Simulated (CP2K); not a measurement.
# CH4F3GeN (SMILES C[NH][Ge]([F])([F])[F]) at GFN2-xTB

What is the energy difference between two shapes of CH4F3GeN at GFN2-xTB? The job is set up through an ASE script.

Program for the calculation: CP2K 2026.2.

1 further run of the same task is left out (set aside as unsound or not needed).

## 1. The structure to begin with

CH4F3GeN has 10 atoms, charge 0, and is taken as a singlet. As SMILES, `C[NH][Ge]([F])([F])[F]`. Geometry: a rough force-field guess.

Bond lengths: C1–N2 1.470 Å, N2–Ge3 1.891 Å, Ge3–F4 1.649 Å, Ge3–F5 1.769 Å, Ge3–F6 1.779 Å, C1–H7 1.125 Å, C1–H8 1.049 Å, C1–H9 1.169 Å, N2–H10 1.057 Å. Some angles: C1–N2–Ge3 111.3°, N2–Ge3–F4 110.2°, N2–Ge3–F5 108.2°, N2–Ge3–F6 108.7°, F4–Ge3–F5 110.2°, F4–Ge3–F6 110.8°, F5–Ge3–F6 108.7°, C1–N2–H10 104.8°, Ge3–N2–H10 107.5°, N2–C1–H7 106.9°.

## 2. Energy and forces at GFN2-xTB

File molecule.xyz:

```xyz
10

C      0.066600    -1.218800     0.734700
N      0.583900    -0.527500    -0.454500
Ge    -0.305000     1.117900    -0.734300
F     -1.911900     0.857900    -0.998100
F      0.423900     1.908400    -2.139000
F     -0.057900     2.150000     0.693500
H     -1.033900    -1.382300     0.565300
H      0.573900    -2.124200     0.887600
H      0.151400    -0.523100     1.670100
H      1.592000    -0.309400    -0.222300
```

File cp2k_ase.py:

```python
import numpy as np
from ase.io import read
from ase.calculators.cp2k import CP2K

atoms = read("molecule.xyz")
atoms.set_cell([15.5, 16.3, 15.8])
atoms.center()
template = """
&FORCE_EVAL
  METHOD QS
  &DFT
    &QS
      METHOD XTB
      EPS_DEFAULT 1.0E-10
      &XTB
        GFN_TYPE TBLITE
        &TBLITE
          METHOD GFN2
        &END TBLITE
        CHECK_ATOMIC_CHARGES F
      &END XTB
    &END QS
    &POISSON
      PERIODIC NONE
      POISSON_SOLVER ANALYTIC
    &END POISSON
    &SCF
      SCF_GUESS ATOMIC
      EPS_SCF 1.0E-06
      MAX_SCF 150
      ADDED_MOS 2
      &DIAGONALIZATION
        ALGORITHM STANDARD
      &END DIAGONALIZATION
      &MIXING
        METHOD DIRECT_P_MIXING
        ALPHA 0.4
      &END MIXING
      &SMEAR ON
        METHOD FERMI_DIRAC
        ELECTRONIC_TEMPERATURE [K] 300
      &END SMEAR
    &END SCF
    &PRINT
      &MOMENTS
        PERIODIC F
        REFERENCE COM
        MAX_MOMENT 1
      &END MOMENTS
      &MO ON
        ENERGIES T
        OCCUPATION_NUMBERS T
        NDIGITS 6
        &EACH
          QS_SCF 0
        &END EACH
        ADD_LAST NUMERIC
      &END MO
      &HIRSHFELD OFF
      &END HIRSHFELD
    &END PRINT
  &END DFT
  &SUBSYS
  &END SUBSYS
&END FORCE_EVAL
"""
calc = CP2K(command="cp2k.psmp -s", label="job", inp=template, basis_set=None, basis_set_file=None, potential_file=None, pseudo_potential=None, xc=None, cutoff=None, max_scf=None, charge=None, uks=False,
            force_eval_method=None, print_level="LOW", poisson_solver=None, stress_tensor=False)
atoms.calc = calc
print("E / eV:", round(atoms.get_potential_energy(), 6))
forces = atoms.get_forces()
print(np.array2string(forces, precision=5, suppress_small=True))
print("largest force / (eV/A): %.4f" % np.linalg.norm(forces, axis=1).max())
```

The run is started by

```console
$ OMP_NUM_THREADS=1 python cp2k_ase.py
```

Log:

```text
E / eV: -634.88144
[[-1.78353  2.3236   0.90036]
 [ 0.9494   1.00166  0.62906]
 [ 2.24446 -0.54964 -0.05894]
 [-1.03413  0.09807 -0.14779]
 [-0.43522 -0.12958  0.52855]
 [-0.29635 -0.0451  -0.40761]
 [ 0.97869 -0.10522  0.24973]
 [ 0.59617 -1.03673  0.14704]
 [-0.09234 -1.32066 -1.16246]
 [-1.12714 -0.23639 -0.67794]]
largest force / (eV/A): 3.0644
```

job.out:

```text
CP2K| version string:                                       CP2K version 2026.2
 CP2K| Input file name                                                   job.inp

 GLOBAL| Basis set file name                                           BASIS_SET
 GLOBAL| Potential file name                                           POTENTIAL
 GLOBAL| Coordinate file name                                      __STD_INPUT__
 GLOBAL| Method name                                                        CP2K
 GLOBAL| Project name                                                        job
 GLOBAL| Run type                                                   ENERGY_FORCE
 GLOBAL| FFT library                                                       FFTW3
 GLOBAL| Diagonalization library                                       ScaLAPACK
 GLOBAL| Global print level                                                  LOW
 GLOBAL| Total number of message passing processes                             1
 GLOBAL| Number of threads for this process                                    1
 GLOBAL| CPU model name                          Intel(R) Xeon(R) Platinum 8488C

 GENERATE|  Preliminary Number of Bonds generated:                             0
 GENERATE|  Achieved consistency in connectivity generation.

[... 6 lines left out ...]
 *** WARNING in qs_kind_types.F:2330 :: Information provided in the input ***
[... 65 lines left out ...]
  Step     Update method      Time    Convergence         Total energy    Change
[... 24 lines left out ...]
  Repulsive potential energy:                                   0.08313722004333
[... 2 lines left out ...]
  Non-self consistent dispersion energy:                        0.00000472919954
[... 4 lines left out ...]
  Total energy:                                               -23.33146463020057
[... 3 lines left out ...]
 TB_DIPOLE| Ref. Point [Bohr]      14.45944789      17.13077392      14.25495235
[... 2 lines left out ...]
 TB_DIPOLE| Derivative [a.u.]       0.00000000       0.00000000       0.00000000
[... 39 lines left out ...]
 -------------------------------------------------------------------------------
```

Run time: 1.6 s. Hardware: 1 thread of Intel Xeon Platinum 8488C (Sapphire Rapids), shared host; peak memory 0.19 GiB.

## 3. The distorted shape

File molecule.xyz:

```xyz
10

C      0.138704    -1.222736     0.665140
N      0.572197    -0.451294    -0.373802
Ge    -0.320395     1.135190    -0.773443
F     -1.951957     0.914759    -0.971081
F      0.430867     1.944326    -2.118128
F     -0.075203     2.160058     0.749515
H     -1.022753    -1.401120     0.630091
H      0.581198    -2.142773     0.920928
H      0.129858    -0.449684     1.679015
H      1.559982    -0.427573    -0.261983
```

File cp2k_ase.py:

```python
import numpy as np
from ase.io import read
from ase.calculators.cp2k import CP2K

atoms = read("molecule.xyz")
atoms.set_cell([15.5, 16.3, 15.8])
atoms.center()
inp = """
&FORCE_EVAL
 METHOD QS
 &DFT
  CHARGE 0
  MULTIPLICITY 1
  &QS
   METHOD XTB
   EPS_DEFAULT 1.0E-10
   &XTB
    GFN_TYPE TBLITE
    &TBLITE
     METHOD GFN2
    &END TBLITE
    CHECK_ATOMIC_CHARGES F
   &END XTB
  &END QS
  &POISSON
   PERIODIC NONE
   POISSON_SOLVER ANALYTIC
  &END POISSON
  &SCF
   SCF_GUESS ATOMIC
   EPS_SCF 1.0E-06
   MAX_SCF 150
   ADDED_MOS 2
   &DIAGONALIZATION
    ALGORITHM STANDARD
   &END DIAGONALIZATION
   &MIXING
    METHOD DIRECT_P_MIXING
    ALPHA 0.4
   &END MIXING
   &SMEAR ON
    METHOD FERMI_DIRAC
    ELECTRONIC_TEMPERATURE [K] 300
   &END SMEAR
  &END SCF
  &PRINT
   &MOMENTS
    PERIODIC F
    REFERENCE COM
    MAX_MOMENT 1
   &END MOMENTS
   &MO ON
    ENERGIES T
    OCCUPATION_NUMBERS T
    NDIGITS 6
    &EACH
     QS_SCF 0
    &END EACH
    ADD_LAST NUMERIC
   &END MO
   &HIRSHFELD OFF
   &END HIRSHFELD
  &END PRINT
 &END DFT
 &SUBSYS
 &END SUBSYS
&END FORCE_EVAL
"""
cp2k = CP2K(command="cp2k.psmp -s", label="job", inp=inp, basis_set=None, basis_set_file=None, potential_file=None, pseudo_potential=None, xc=None, cutoff=None, max_scf=None, charge=None, uks=False,
            force_eval_method=None, print_level="LOW", poisson_solver=None, stress_tensor=False)
atoms.calc = cp2k
e = atoms.get_potential_energy()
f = atoms.get_forces()
print(f"energy = {e:.6f} eV")
print("forces (eV/angstrom):")
for s, v in zip(atoms.get_chemical_symbols(), f):
    print(f"{s:2s} {v[0]:10.5f} {v[1]:10.5f} {v[2]:10.5f}")
```

The run is started by

```console
$ OMP_NUM_THREADS=1 python cp2k_ase.py
```

Log:

```text
energy = -634.204379 eV
forces (eV/angstrom):
C    -4.95757    1.91361    5.15626
N     0.36953    0.95767   -2.97214
Ge    2.08742   -0.25938    1.16449
F    -0.72175    0.04711   -0.18988
F    -0.35602   -0.12265    0.26762
F    -0.35074   -0.30129   -0.89817
H     1.79184    0.00938   -0.34970
H     0.92009   -0.65138   -0.17813
H     0.30974   -2.26844   -1.44891
H     0.90744    0.67537   -0.55145
```

job.out:

```text
CP2K| version string:                                       CP2K version 2026.2
 CP2K| Input file name                                                   job.inp

 GLOBAL| Basis set file name                                           BASIS_SET
 GLOBAL| Potential file name                                           POTENTIAL
 GLOBAL| Coordinate file name                                      __STD_INPUT__
 GLOBAL| Method name                                                        CP2K
 GLOBAL| Project name                                                        job
 GLOBAL| Run type                                                   ENERGY_FORCE
 GLOBAL| FFT library                                                       FFTW3
 GLOBAL| Diagonalization library                                       ScaLAPACK
 GLOBAL| Global print level                                                  LOW
 GLOBAL| Total number of message passing processes                             1
 GLOBAL| Number of threads for this process                                    1
 GLOBAL| CPU model name                          Intel(R) Xeon(R) Platinum 8488C

 GENERATE|  Preliminary Number of Bonds generated:                             0
 GENERATE|  Achieved consistency in connectivity generation.

[... 6 lines left out ...]
 *** WARNING in qs_kind_types.F:2330 :: Information provided in the input ***
[... 65 lines left out ...]
  Step     Update method      Time    Convergence         Total energy    Change
[... 23 lines left out ...]
  Repulsive potential energy:                                   0.09371385936466
[... 2 lines left out ...]
  Non-self consistent dispersion energy:                        0.00000488189913
[... 4 lines left out ...]
  Total energy:                                               -23.30658309131216
[... 3 lines left out ...]
 TB_DIPOLE| Ref. Point [Bohr]      14.51087491      17.18789696      14.22081295
[... 2 lines left out ...]
 TB_DIPOLE| Derivative [a.u.]       0.00000000       0.00000000       0.00000000
[... 39 lines left out ...]
 -------------------------------------------------------------------------------
```

Run time: 1.9 s. Hardware: 1 thread of Intel Xeon Platinum 8488C (Sapphire Rapids), shared host; peak memory 0.19 GiB.

## 4. What came out

At GFN2-xTB:

| quantity | value |
| --- | --- |
| first shape: total energy | -23.33146 Eh |
| first shape: dipole moment (from atomic charges alone) | 3.90 D |
| first shape: HOMO energy | -11.74 eV |
| first shape: LUMO energy | -6.92 eV |
| first shape: HOMO–LUMO gap | 4.83 eV |
| distorted shape: total energy | -23.30658 Eh |
| distorted shape: dipole moment (from atomic charges alone) | 3.81 D |
| distorted shape: HOMO energy | -11.17 eV |
| distorted shape: LUMO energy | -7.21 eV |
| distorted shape: HOMO–LUMO gap | 3.95 eV |
| energy change with the atoms displaced | 0.677 eV |

In words: With the atoms displaced the energy rises by 0.68 eV (15.6 kcal/mol). The first shape isn't relaxed at this level, so the change isn't measured from a minimum. The dipole (first shape) comes from point charges on the atoms alone, without atomic dipoles, so it is partial. The dipole (distorted shape) comes from point charges on the atoms alone, without atomic dipoles, so it is partial.
